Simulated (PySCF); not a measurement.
# C4H6BFO2: NMR shifts and electronic excitations

What NMR shifts and electronic excitations should C4H6BFO2 (`C[B@H-]1OC(F)=CC=[O+]1`) show?

Computed with PySCF 2.14.0, with density-fitted response routines of our own, on a single molecule in the gas phase. Atoms are numbered from 0 throughout.

### 1 The starting structure

14 atoms, charge 0, multiplicity 1; geometry from: GFN2-xTB, normal-mode sample at 300 K. It lies 0.53 eV above the xTB minimum.

Bonds of the start (Å): C0–B1 1.60, B1–O2 1.55, O2–C3 1.25, C3–F4 1.35, C3–C5 1.39, C5–C6 1.40, C6–O7 1.26, O7–B1 1.52, C0–H8 1.15, C0–H9 1.14, C0–H10 1.10, B1–H11 1.15, C5–H12 1.13, C6–H13 1.15.

### 2 Shielding tensors: PBE0/pcSseg-1

What the job is given:

```
{"job": {"kind": "nmr", "xc": "PBE0", "basis": "pcSseg-1"}, "charge": 0, "multiplicity": 1}
C     -2.065660     0.117863     0.166774
B     -0.657396    -0.019289     0.904267
O      0.153905    -1.255992     0.443422
C      1.217735    -1.115698    -0.193370
F      1.933413    -2.218888    -0.504535
C      1.741379     0.028976    -0.783153
C      1.080079     1.184057    -0.347289
O      0.173159     1.192535     0.523088
H     -1.939831     0.326370    -0.954330
H     -2.540704    -0.915337     0.067719
H     -2.814258     0.795398     0.613076
H     -0.703746    -0.210664     2.034105
H      2.741506     0.073183    -1.297036
H      1.397009     2.201479    -0.771210
```

Method: GIAO PBE0/pcSseg-1 NMR shielding, non-relativistic, gas phase.

**Question.** After this job, these run on its result: TDDFT CAM-B3LYP/def2-SVPD, vertical, gas phase, core orbitals frozen in the response. What will the session give for the following? ¹³C shifts against TMS (PBE0/pcSseg-1); ¹H shifts against TMS (PBE0/pcSseg-1); ¹¹B shifts against BF3·OEt2 (PBE0/pcSseg-1); ¹⁷O shifts against H2O (PBE0/pcSseg-1); ¹⁹F shifts against CFCl3 (PBE0/pcSseg-1); lowest singlet (CAM-B3LYP/def2-SVPD); brightest single state of those computed; lowest triplet.

The runs gave:

```
                                   quantity                                   value
     ¹³C shifts against TMS (PBE0/pcSseg-1)            195.0, 184.3, 92.8, 14.0 ppm
      ¹H shifts against TMS (PBE0/pcSseg-1)  8.77, 6.38, 3.90, 1.58, 1.37, 1.21 ppm
¹¹B shifts against BF3·OEt2 (PBE0/pcSseg-1)                                 7.0 ppm
     ¹⁷O shifts against H2O (PBE0/pcSseg-1)                        298.1, 242.1 ppm
   ¹⁹F shifts against CFCl3 (PBE0/pcSseg-1)                                 0.6 ppm
       lowest singlet (CAM-B3LYP/def2-SVPD)             4.04 eV (307 nm), f = 0.049
   brightest single state of those computed             state 3, 6.17 eV, f = 0.106
                             lowest triplet                                 2.93 eV
```

Shifts at one fixed geometry are not the observed spectrum, which averages over the motion. At PBE0/pcSseg-1: Shielding is most anisotropic at O7 (span 526 ppm, paramagnetic term -361 ppm). The first singlet state (HOMO→LUMO 0.99) lies at 4.04 eV and is weak; of the 5 states computed, the strongest absorption comes from state 3 at 6.17 eV. The lowest triplet lies 1.12 eV below the lowest singlet (triplets in Tamm-Dancoff, singlets in full TDDFT).

Wall times with 14 atoms in the input: PBE0/pcSseg-1 NMR shielding, 25 s; TDDFT CAM-B3LYP/def2-SVPD, 47 s. They ran on one thread (processor not recorded). This isn't a like-for-like benchmark.
